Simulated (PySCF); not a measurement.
# NiH4Se4 (-2): ligand-field states, spin distribution

Aim: compute the ligand-field states, spin distribution of NiH4Se4 (-2).

Computed with PySCF 2.14.0 and routines of our own; the level stands in each step. Atoms count from 0.

## (1) The system as given

9 atoms, charge -2, states of the metal's open shell are computed; geometry from: model start, shaken.

## (2) Geometry optimisation at PBE0-D3(BJ)/def2-SVP

Job settings and geometry (Å):

```
{"job": {"xc": "PBE0", "basis": "def2-SVP", "d3": "d3bj", "grid": 1, "maxiter": 45, "solvent": "water", "kind": "geom"}, "charge": -2, "metal": "Ni", "open_shell": "d8"}
Ni     0.000020     0.004480    -0.004110
Se     1.395380     1.401910     1.393860
H      0.511350     2.581160     1.528370
Se    -1.418040    -1.401390     1.414090
H     -0.508870    -2.575010     1.535310
Se    -1.398300     1.388570    -1.415600
H     -2.589570     0.491100    -1.563380
Se     1.405210    -1.427750    -1.404670
H      2.563410    -0.513250    -1.573500
```

Run with:

```
> OMP_NUM_THREADS=1 python lf_run.py task.json out
```

One launch serves the whole session: the jobs run in the order shown.

What it wrote:

```text
step   0  E = -11114.59937534  max force = 0.012148
step   1  E = -11114.60362273  max force = 0.004542
step   2  E = -11114.60624651  max force = 0.004770
step   3  E = -11114.60769287  max force = 0.003513
step   4  E = -11114.60719845  max force = 0.004473
step   5  E = -11114.60847219  max force = 0.002538
step   6  E = -11114.60879242  max force = 0.001378
step   7  E = -11114.60907917  max force = 0.001816
step   8  E = -11114.60903260  max force = 0.003161
step   9  E = -11114.60900598  max force = 0.001878
step  10  E = -11114.60908825  max force = 0.000692
step  11  E = -11114.60907193  max force = 0.000627
step  12  E = -11114.60906828  max force = 0.000477
step  13  E = -11114.60906663  max force = 0.000366
step  14  E = -11114.60906551  max force = 0.000310
optimisation converged
```

Run time: 16 min. Hardware: 1 thread of Arm Neoverse V2, shared host; peak memory 1.4 GiB.

Relaxation path: (the energy doesn't fall at every step)

| step | energy from step 0 (eV) | largest force component (eV/Å) |
| --- | --- | --- |
| 0 | 0.0000 | 0.6247 |
| 1 | -0.1156 | 0.2336 |
| 2 | -0.1870 | 0.2453 |
| 3 | -0.2263 | 0.1806 |
| 4 | -0.2129 | 0.2300 |
| 5 | -0.2475 | 0.1305 |
| 6 | -0.2563 | 0.0709 |
| 7 | -0.2641 | 0.0934 |
| 8 | -0.2628 | 0.1625 |
| 9 | -0.2621 | 0.0966 |
| 10 | -0.2643 | 0.0356 |
| 11 | -0.2639 | 0.0322 |
| 12 | -0.2638 | 0.0245 |
| 13 | -0.2637 | 0.0188 |
| 14 | -0.2637 | 0.0159 |

Distances of close pairs at the start and the end, largest changes first:

```
   bond  before (Å)  after (Å)  change (Å)
Ni0–Se5       2.421      2.446      +0.025
 Se5–H6       1.499      1.474      -0.024
Ni0–Se1       2.420      2.440      +0.020
 Se3–H4       1.490      1.475      -0.014
 Se7–H8       1.485      1.474      -0.011
Ni0–Se3       2.449      2.440      -0.010
 Se1–H2       1.480      1.475      -0.005
Ni0–Se7       2.447      2.446      -0.001
```

The final coordinates are the input of the step that follows.

| at the end point | value |
| --- | --- |
| point group (found at 0.08 Å tolerance) | C2 |
| rotational constants (GHz, main isotopes) | 0.470, 0.410, 0.324 |
| ⟨S²⟩ | 2.006 |

## (3) Ligand-field states: state-averaged CASSCF in water

Job settings and geometry (Å):

```
{"job": {"kind": "lf", "basis": {"metal": "x2c-TZVPall", "ligand": "x2c-SVPall"}, "nevpt": true, "solvent": "water"}, "charge": -2, "metal": "Ni", "open_shell": "d8"}
Ni     0.000000     0.000000     0.000000
Se     1.646584     1.585502     0.852871
H      0.735966     2.525069     1.533834
Se    -1.646584    -1.585502     0.852871
H     -0.735966    -2.525069     1.533834
Se    -1.503455     1.442219    -1.281426
H     -2.658419     0.535777    -1.416023
Se     1.503455    -1.442219    -1.281426
H      2.658419    -0.535777    -1.416023
```

With the program's defaults for keys left out, this is: state-averaged CASSCF of the metal d shell, SC-NEVPT2 on the averaged canonical orbitals, state-interaction spin-orbit coupling.

What it wrote:

```text
basis functions 196, electrons 170, active (8e, 5o)
stage 1: DIIS on the effective Fock matrix, level shift 0.30
cycle   1  E = -11215.5149350791  dE = -1.122e+04  max|g| = 4.798e+00
cycle   2  E = -11209.0207364382  dE =  6.494e+00  max|g| = 4.357e+00
cycle   3  E = -11169.8656216356  dE =  3.916e+01  max|g| = 1.204e+01
cycle   4  E = -11229.8676332249  dE = -6.000e+01  max|g| = 2.192e+00
cycle   5  E = -11230.5332349083  dE = -6.656e-01  max|g| = 1.300e+00
cycle   6  E = -11232.3336759269  dE = -1.800e+00  max|g| = 1.890e-01
cycle   7  E = -11231.9187811518  dE =  4.149e-01  max|g| = 5.326e-01
cycle   8  E = -11231.8536397916  dE =  6.514e-02  max|g| = 5.703e-01
cycle   9  E = -11231.8742824342  dE = -2.064e-02  max|g| = 4.845e-01
cycle  10  E = -11231.8742809561  dE =  1.478e-06  max|g| = 4.372e-01
cycle  11  E = -11231.8416923698  dE =  3.259e-02  max|g| = 4.458e-01
cycle  12  E = -11231.8436238120  dE = -1.931e-03  max|g| = 4.265e-01
cycle  13  E = -11231.9005348251  dE = -5.691e-02  max|g| = 3.216e-01
cycle  14  E = -11231.9544906667  dE = -5.396e-02  max|g| = 2.735e-01
cycle  15  E = -11232.0343189946  dE = -7.983e-02  max|g| = 2.029e-01
stage 2: quasi-Newton rotations from the point of smallest gradient
cycle  17  E = -11232.4149575541  dE = -8.128e-02  max|g| = 1.126e-01
cycle  18  E = -11232.4244721989  dE = -9.515e-03  max|g| = 1.210e-01
cycle  19  E = -11232.4287242954  dE = -4.252e-03  max|g| = 1.086e-02
cycle  20  E = -11232.4290698335  dE = -3.455e-04  max|g| = 2.818e-03
cycle  21  E = -11232.4290922144  dE = -2.238e-05  max|g| = 7.014e-04
cycle  22  E = -11232.4290952156  dE = -3.001e-06  max|g| = 3.764e-04
cycle  23  E = -11232.4290954793  dE = -2.637e-07  max|g| = 7.492e-05
cycle  24  E = -11232.4290955103  dE = -3.102e-08  max|g| = 3.416e-05
cycle  25  E = -11232.4290955130  dE = -2.667e-09  max|g| = 9.234e-06
converged average energy = -11232.4290955130

 mult deg   label        CASSCF/cm-1   NEVPT2/cm-1
   3   1   3B                  0.0           0.0
   3   1   3A               1121.3        2192.6
   3   1   3B               1425.3        2524.0
   3   1   3A               2699.0        4857.8
   3   1   3B               4063.3        7313.8
   3   1   3B               5088.8        9174.9
   3   1   3A               5775.6       10468.0
   1   1   1A              15954.7       13383.9
   1   1   1B              16790.5       15231.5
   1   1   1A              17257.3       16475.4
   1   1   1B              17728.6       17103.8
   3   1   3A              20429.8       19141.2
   1   1   1A              19588.3       20487.9
   3   1   3B              21991.7       21695.2
   3   1   3B              22226.2       22053.6
   1   1   1A              25450.6       24663.3
   1   1   1A              26052.4       25492.4
   1   1   1B              26179.4       25940.8
   1   1   1B              26867.2       27322.7
   1   1   1A              27217.3       28464.0
   1   1   1B              28184.4       29172.9
   1   1   1A              28469.6       29593.1
   1   1   1B              28664.1       29858.6
   1   1   1A              28657.2       29993.3
   1   1   1A              62581.4       55870.4

spin-orbit levels / cm-1
      0.00  x1  3B 0.93 3A 0.04
     34.13  x1  3B 0.93 3A 0.06
     66.78  x1  3B 0.95 3B 0.03
   1918.46  x1  3A 0.63 3B 0.36
   1961.95  x1  3A 0.55 3B 0.44
   2520.99  x1  3A 0.93 3B 0.06
   2736.31  x1  3B 0.94 3B 0.03
   3147.47  x1  3B 0.61 3A 0.37
   3330.02  x1  3B 0.54 3A 0.40 3B 0.05
   4904.74  x1  3A 0.90 3B 0.05
   5028.53  x1  3A 0.92 3B 0.05
   5071.28  x1  3A 0.96
   7480.44  x1  3B 0.95 3A 0.03
   7540.50  x1  3B 0.91 3A 0.05 3A 0.04
   7708.57  x1  3B 0.93 3A 0.05
   9224.16  x1  3B 0.86 3A 0.12
   9235.47  x1  3B 0.84 3A 0.13
   9526.65  x1  3B 0.97
  10839.12  x1  3A 0.95 3B 0.03
  10956.76  x1  3A 0.85 3B 0.13
  10991.06  x1  3A 0.83 3B 0.12 3B 0.03
  13672.45  x1  1A 0.95
  15463.70  x1  1B 0.95
  16697.11  x1  1A 0.94
  17173.78  x1  1B 0.89 3A 0.08
  19434.05  x1  3A 0.96
  19466.07  x1  3A 0.97
  19573.35  x1  3A 0.91 1B 0.09
  20190.16  x1  1A 0.72 3B 0.16 3B 0.11
  21889.87  x1  3B 0.76 3B 0.21
```

Run time: 28 s. Hardware: 1 thread of Arm Neoverse V2, shared host; peak memory 0.78 GiB.

In short:

```csv
quantity,value
spin-orbit constant ζ,626 cm⁻¹
```

Powder susceptibility:

| T (K) | χT (cm³ K/mol) | μ(eff) |
| --- | --- | --- |
| 2 | 0.116 | 0.96 |
| 5 | 0.290 | 1.52 |
| 10 | 0.575 | 2.14 |
| 20 | 1.033 | 2.87 |
| 30 | 1.304 | 3.23 |
| 50 | 1.537 | 3.51 |
| 75 | 1.635 | 3.62 |
| 100 | 1.676 | 3.66 |
| 150 | 1.718 | 3.71 |
| 200 | 1.748 | 3.74 |
| 250 | 1.774 | 3.77 |
| 300 | 1.801 | 3.79 |

Orbitals, density, ELF and potential are computed afterwards from the orbital file.

The spin density lies nearest to Ni0 95 %.

## (4) Spin distribution: unrestricted DFT, spin states

The job, as its differences from that of step 3:

```diff
@@ -1,2 +1,2 @@
-{"job": {"kind": "lf", "basis": {"metal": "x2c-TZVPall", "ligand": "x2c-SVPall"}, "nevpt": true, "solvent": "water"}, "charge": -2, "metal": "Ni", "open_shell": "d8"}
+{"job": {"kind": "spin", "xc": "BP86"}, "charge": -2, "metal": "Ni", "open_shell": "d8"}
 Ni     0.000000     0.000000     0.000000
```

Method: unrestricted DFT energies of the spin multiplicities at one geometry, beside CASSCF and NEVPT2 of the metal shell.

What it wrote:

```text
multiplicity 3
final grid: 86824 points
cycle   1  E = -11242.7253747822  dE = -1.172e-03  |g| = 7.171e-01  |ddm| = 1.233e+00
cycle   2  E = -11217.5501523208  dE =  2.518e+01  |g| = 5.710e+00  |ddm| = 1.081e+01
cycle   3  E = -11242.6885381394  dE = -2.514e+01  |g| = 9.228e-01  |ddm| = 1.082e+01
cycle   4  E = -11242.6796175180  dE =  8.921e-03  |g| = 9.197e-01  |ddm| = 1.401e-01
cycle   5  E = -11242.4972742685  dE =  1.823e-01  |g| = 1.112e+00  |ddm| = 9.316e-01
cycle   6  E = -11242.7717769637  dE = -2.745e-01  |g| = 6.002e-01  |ddm| = 6.012e-01
cycle   7  E = -11242.8581332138  dE = -8.636e-02  |g| = 2.622e-01  |ddm| = 4.259e-01
cycle   8  E = -11242.8648930891  dE = -6.760e-03  |g| = 1.822e-01  |ddm| = 1.559e-01
cycle   9  E = -11242.8735593369  dE = -8.666e-03  |g| = 3.292e-02  |ddm| = 9.227e-02
cycle  10  E = -11242.8738746644  dE = -3.153e-04  |g| = 7.373e-03  |ddm| = 3.676e-02
cycle  11  E = -11242.8739102347  dE = -3.557e-05  |g| = 2.722e-03  |ddm| = 1.272e-02
cycle  12  E = -11242.8739134015  dE = -3.167e-06  |g| = 9.550e-04  |ddm| = 3.506e-03
cycle  13  E = -11242.8739136620  dE = -2.605e-07  |g| = 2.391e-04  |ddm| = 1.003e-03
converged SCF energy = -11242.8739136620
multiplicity 1
final grid: 86824 points
cycle   1  E = -11242.5523249005  dE =  8.846e-02  |g| = 9.556e-01  |ddm| = 1.712e+00
cycle   2  E = -11215.6391466822  dE =  2.691e+01  |g| = 5.549e+00  |ddm| = 1.066e+01
cycle   3  E = -11242.1367002758  dE = -2.650e+01  |g| = 1.700e+00  |ddm| = 1.067e+01
cycle   4  E = -11242.2017911829  dE = -6.509e-02  |g| = 1.639e+00  |ddm| = 1.762e-01
cycle   5  E = -11241.9935187690  dE =  2.083e-01  |g| = 1.811e+00  |ddm| = 3.708e-01
cycle   6  E = -11241.8980321530  dE =  9.549e-02  |g| = 1.786e+00  |ddm| = 3.069e-01
cycle   7  E = -11242.2578859512  dE = -3.599e-01  |g| = 1.555e+00  |ddm| = 6.916e-01
cycle   8  E = -11242.4638393108  dE = -2.060e-01  |g| = 1.275e+00  |ddm| = 2.223e-01
cycle   9  E = -11242.6961287766  dE = -2.323e-01  |g| = 8.251e-01  |ddm| = 6.770e-01
cycle  10  E = -11242.7922459128  dE = -9.612e-02  |g| = 5.281e-01  |ddm| = 5.057e-01
cycle  11  E = -11242.7469588342  dE =  4.529e-02  |g| = 5.223e-01  |ddm| = 1.557e+00
cycle  12  E = -11242.8553316753  dE = -1.084e-01  |g| = 9.225e-02  |ddm| = 1.452e+00
cycle  13  E = -11242.7993806091  dE =  5.595e-02  |g| = 2.841e-01  |ddm| = 1.497e+00
cycle  14  E = -11242.8541839791  dE = -5.480e-02  |g| = 9.740e-02  |ddm| = 1.555e+00
cycle  15  E = -11242.8561155768  dE = -1.932e-03  |g| = 8.845e-02  |ddm| = 1.678e-01
cycle  16  E = -11242.8519012525  dE =  4.214e-03  |g| = 7.501e-02  |ddm| = 4.237e-01
cycle  17  E = -11242.8568295606  dE = -4.928e-03  |g| = 5.919e-02  |ddm| = 5.327e-01
cycle  18  E = -11242.8557468809  dE =  1.083e-03  |g| = 5.794e-02  |ddm| = 3.132e-01
cycle  19  E = -11242.8341820148  dE =  2.156e-02  |g| = 1.549e-01  |ddm| = 1.234e+00
cycle  20  E = -11242.7845560117  dE =  4.963e-02  |g| = 3.282e-01  |ddm| = 9.888e-01
cycle  21  E = -11242.7772304567  dE =  7.326e-03  |g| = 3.496e-01  |ddm| = 2.261e-01
cycle  22  E = -11242.7993764655  dE = -2.215e-02  |g| = 2.863e-01  |ddm| = 1.055e+00
cycle  23  E = -11242.7784513218  dE =  2.093e-02  |g| = 3.527e-01  |ddm| = 4.564e-01
cycle  24  E = -11242.8253965549  dE = -4.695e-02  |g| = 2.018e-01  |ddm| = 9.357e-01
cycle  25  E = -11242.8558321363  dE = -3.044e-02  |g| = 7.285e-02  |ddm| = 7.441e-01
cycle  26  E = -11242.8572334025  dE = -1.401e-03  |g| = 1.673e-01  |ddm| = 6.945e-01
cycle  27  E = -11242.8538180225  dE =  3.415e-03  |g| = 1.800e-01  |ddm| = 3.475e-01
cycle  28  E = -11242.8547037522  dE = -8.857e-04  |g| = 2.079e-01  |ddm| = 1.939e-01
cycle  29  E = -11242.8540341347  dE =  6.696e-04  |g| = 1.706e-01  |ddm| = 2.238e-01
cycle  30  E = -11242.8587842049  dE = -4.750e-03  |g| = 1.398e-01  |ddm| = 1.513e-01
cycle  31  E = -11242.8615437991  dE = -2.760e-03  |g| = 1.136e-01  |ddm| = 6.036e-02
cycle  32  E = -11242.8640607536  dE = -2.517e-03  |g| = 1.071e-01  |ddm| = 1.810e-01
cycle  33  E = -11242.8665348241  dE = -2.474e-03  |g| = 6.298e-02  |ddm| = 2.297e-01
cycle  34  E = -11242.8665250926  dE =  9.731e-06  |g| = 5.623e-02  |ddm| = 1.305e-01
cycle  35  E = -11242.8669973748  dE = -4.723e-04  |g| = 3.712e-02  |ddm| = 1.076e-01
cycle  36  E = -11242.8674440661  dE = -4.467e-04  |g| = 1.700e-02  |ddm| = 5.154e-02
cycle  37  E = -11242.8676900907  dE = -2.460e-04  |g| = 1.066e-02  |ddm| = 6.188e-02
cycle  38  E = -11242.8677876431  dE = -9.755e-05  |g| = 6.950e-03  |ddm| = 2.896e-02
cycle  39  E = -11242.8679248592  dE = -1.372e-04  |g| = 5.341e-03  |ddm| = 5.397e-02
cycle  40  E = -11242.8680199232  dE = -9.506e-05  |g| = 9.495e-03  |ddm| = 7.791e-02
SCF not converged, last energy = -11242.8680199232
restart with level shift 0.25
final grid: 86824 points
cycle   1  E = -11242.8083262642  dE = -1.675e-01  |g| = 2.665e-01  |ddm| = 7.786e-01
cycle   2  E = -11242.8326539983  dE = -2.433e-02  |g| = 2.746e-01  |ddm| = 3.956e-01
cycle   3  E = -11242.8417115393  dE = -9.058e-03  |g| = 2.784e-01  |ddm| = 2.226e-01
cycle   4  E = -11242.8504239011  dE = -8.712e-03  |g| = 1.703e-01  |ddm| = 1.047e-01
cycle   5  E = -11242.8579097722  dE = -7.486e-03  |g| = 1.565e-02  |ddm| = 9.471e-02
cycle   6  E = -11242.8581241394  dE = -2.144e-04  |g| = 8.412e-03  |ddm| = 3.214e-02
cycle   7  E = -11242.8581887102  dE = -6.457e-05  |g| = 9.380e-03  |ddm| = 1.890e-02
cycle   8  E = -11242.8582319678  dE = -4.326e-05  |g| = 6.487e-03  |ddm| = 1.165e-02
cycle   9  E = -11242.8582541785  dE = -2.221e-05  |g| = 5.156e-03  |ddm| = 7.977e-03
cycle  10  E = -11242.8582698013  dE = -1.562e-05  |g| = 2.408e-03  |ddm| = 5.661e-03
cycle  11  E = -11242.8582778949  dE = -8.094e-06  |g| = 1.359e-03  |ddm| = 4.290e-03
cycle  12  E = -11242.8582813837  dE = -3.489e-06  |g| = 1.998e-03  |ddm| = 3.263e-03
cycle  13  E = -11242.8582833966  dE = -2.013e-06  |g| = 2.397e-03  |ddm| = 2.493e-03
cycle  14  E = -11242.8582849978  dE = -1.601e-06  |g| = 2.540e-03  |ddm| = 1.985e-03
cycle  15  E = -11242.8582867466  dE = -1.749e-06  |g| = 2.104e-03  |ddm| = 1.602e-03
cycle  16  E = -11242.8582883500  dE = -1.603e-06  |g| = 1.167e-03  |ddm| = 1.317e-03
cycle  17  E = -11242.8582891737  dE = -8.237e-07  |g| = 7.644e-04  |ddm| = 1.076e-03
level shift removed, Fock matrix diagonalised once more
converged SCF energy = -11242.8582891737
```

It took 75 s on 1 thread of Arm Neoverse V2, shared host; peak memory 1.2 GiB.

## (5) Spin distribution: unrestricted DFT, spin states

The job, as its differences from that of step 4:

```diff
@@ -1,2 +1,2 @@
-{"job": {"kind": "spin", "xc": "BP86"}, "charge": -2, "metal": "Ni", "open_shell": "d8"}
+{"job": {"kind": "spin", "xc": "TPSSh"}, "charge": -2, "metal": "Ni", "open_shell": "d8"}
 Ni     0.000000     0.000000     0.000000
```

Level: unrestricted DFT energies of the spin multiplicities at one geometry, beside CASSCF and NEVPT2 of the metal shell.

What it wrote:

```text
multiplicity 3
final grid: 86824 points
cycle   1  E = -11241.0254062342  dE = -8.622e-02  |g| = 2.531e-01  |ddm| = 7.351e-01
cycle   2  E = -11240.9852367044  dE =  4.017e-02  |g| = 4.558e-01  |ddm| = 4.205e-01
cycle   3  E = -11240.9898648642  dE = -4.628e-03  |g| = 4.966e-01  |ddm| = 4.415e-01
cycle   4  E = -11241.0395072304  dE = -4.964e-02  |g| = 3.271e-02  |ddm| = 1.882e-01
cycle   5  E = -11241.0400225176  dE = -5.153e-04  |g| = 7.272e-03  |ddm| = 4.443e-02
cycle   6  E = -11241.0401499939  dE = -1.275e-04  |g| = 4.147e-03  |ddm| = 2.539e-02
cycle   7  E = -11241.0402385814  dE = -8.859e-05  |g| = 5.548e-03  |ddm| = 3.267e-02
cycle   8  E = -11241.0402590447  dE = -2.046e-05  |g| = 4.168e-03  |ddm| = 1.317e-02
cycle   9  E = -11241.0402704114  dE = -1.137e-05  |g| = 1.935e-03  |ddm| = 9.935e-03
cycle  10  E = -11241.0402732758  dE = -2.864e-06  |g| = 5.346e-04  |ddm| = 3.951e-03
cycle  11  E = -11241.0402749179  dE = -1.642e-06  |g| = 5.877e-04  |ddm| = 4.601e-03
cycle  12  E = -11241.0402756176  dE = -6.997e-07  |g| = 4.180e-04  |ddm| = 2.818e-03
converged SCF energy = -11241.0402756176
multiplicity 1
final grid: 86824 points
cycle   1  E = -11240.8411347165  dE =  9.583e-03  |g| = 7.795e-01  |ddm| = 1.139e+00
cycle   2  E = -11215.7079106321  dE =  2.513e+01  |g| = 5.749e+00  |ddm| = 1.044e+01
cycle   3  E = -11240.8078453527  dE = -2.510e+01  |g| = 9.560e-01  |ddm| = 1.045e+01
cycle   4  E = -11240.7928066475  dE =  1.504e-02  |g| = 9.740e-01  |ddm| = 4.653e-02
cycle   5  E = -11240.9883224647  dE = -1.955e-01  |g| = 2.803e-01  |ddm| = 4.113e-01
cycle   6  E = -11240.9980555808  dE = -9.733e-03  |g| = 2.170e-01  |ddm| = 2.145e-01
cycle   7  E = -11241.0058407153  dE = -7.785e-03  |g| = 1.346e-01  |ddm| = 1.014e-01
cycle   8  E = -11241.0097173200  dE = -3.877e-03  |g| = 3.722e-02  |ddm| = 5.780e-02
cycle   9  E = -11241.0100680842  dE = -3.508e-04  |g| = 3.459e-03  |ddm| = 2.191e-02
cycle  10  E = -11241.0100698520  dE = -1.768e-06  |g| = 3.171e-03  |ddm| = 4.052e-03
cycle  11  E = -11241.0100730356  dE = -3.184e-06  |g| = 2.008e-04  |ddm| = 1.979e-03
cycle  12  E = -11241.0100731661  dE = -1.305e-07  |g| = 1.818e-04  |ddm| = 9.888e-04
converged SCF energy = -11241.0100731661
```

It took 80 s on 1 thread of Arm Neoverse V2, shared host; peak memory 1.1 GiB.

## (6) Spin distribution: unrestricted DFT, spin states

The job, as its differences from that of step 5:

```diff
@@ -1,2 +1,2 @@
-{"job": {"kind": "spin", "xc": "TPSSh"}, "charge": -2, "metal": "Ni", "open_shell": "d8"}
+{"job": {"kind": "spin", "xc": "B3LYP"}, "charge": -2, "metal": "Ni", "open_shell": "d8"}
 Ni     0.000000     0.000000     0.000000
```

Level: unrestricted DFT energies of the spin multiplicities at one geometry, beside CASSCF and NEVPT2 of the metal shell.

What it wrote:

```text
multiplicity 3
final grid: 86824 points
cycle   1  E = -11241.4776208185  dE = -8.207e-02  |g| = 1.974e-01  |ddm| = 7.505e-01
cycle   2  E = -11241.4697002480  dE =  7.921e-03  |g| = 2.681e-01  |ddm| = 2.920e-01
cycle   3  E = -11241.4702232513  dE = -5.230e-04  |g| = 2.997e-01  |ddm| = 2.659e-01
cycle   4  E = -11241.4880761115  dE = -1.785e-02  |g| = 3.223e-02  |ddm| = 1.058e-01
cycle   5  E = -11241.4886886253  dE = -6.125e-04  |g| = 8.412e-03  |ddm| = 4.559e-02
cycle   6  E = -11241.4889277222  dE = -2.391e-04  |g| = 4.440e-03  |ddm| = 3.340e-02
cycle   7  E = -11241.4890713097  dE = -1.436e-04  |g| = 4.992e-03  |ddm| = 2.894e-02
cycle   8  E = -11241.4891615907  dE = -9.028e-05  |g| = 4.672e-03  |ddm| = 2.833e-02
cycle   9  E = -11241.4892051489  dE = -4.356e-05  |g| = 2.294e-03  |ddm| = 2.455e-02
cycle  10  E = -11241.4892115946  dE = -6.446e-06  |g| = 8.038e-04  |ddm| = 5.203e-03
cycle  11  E = -11241.4892179609  dE = -6.366e-06  |g| = 6.219e-04  |ddm| = 6.692e-03
cycle  12  E = -11241.4892216731  dE = -3.712e-06  |g| = 5.369e-04  |ddm| = 5.892e-03
cycle  13  E = -11241.4892237354  dE = -2.062e-06  |g| = 5.133e-04  |ddm| = 5.634e-03
cycle  14  E = -11241.4892243647  dE = -6.293e-07  |g| = 1.257e-04  |ddm| = 2.984e-03
converged SCF energy = -11241.4892243647
multiplicity 1
final grid: 86824 points
cycle   1  E = -11241.3766168130  dE = -6.392e-02  |g| = 5.414e-01  |ddm| = 1.033e+00
cycle   2  E = -11229.9470921828  dE =  1.143e+01  |g| = 6.068e+00  |ddm| = 8.613e+00
cycle   3  E = -11241.3999986720  dE = -1.145e+01  |g| = 4.999e-01  |ddm| = 8.550e+00
cycle   4  E = -11241.4522523327  dE = -5.225e-02  |g| = 1.237e-01  |ddm| = 1.853e-01
cycle   5  E = -11241.4570514672  dE = -4.799e-03  |g| = 2.319e-02  |ddm| = 8.447e-02
cycle   6  E = -11241.4570145578  dE =  3.691e-05  |g| = 2.412e-02  |ddm| = 2.261e-02
cycle   7  E = -11241.4571793340  dE = -1.648e-04  |g| = 3.623e-03  |ddm| = 1.409e-02
cycle   8  E = -11241.4571859499  dE = -6.616e-06  |g| = 2.151e-03  |ddm| = 4.457e-03
cycle   9  E = -11241.4571907725  dE = -4.823e-06  |g| = 6.519e-04  |ddm| = 4.611e-03
cycle  10  E = -11241.4571923189  dE = -1.546e-06  |g| = 8.482e-04  |ddm| = 3.344e-03
cycle  11  E = -11241.4571931289  dE = -8.100e-07  |g| = 7.554e-05  |ddm| = 3.271e-03
converged SCF energy = -11241.4571931289
```

Run time: 67 s. Hardware: 1 thread of Arm Neoverse V2, shared host; peak memory 1.1 GiB.

[end of part 1 of 2]
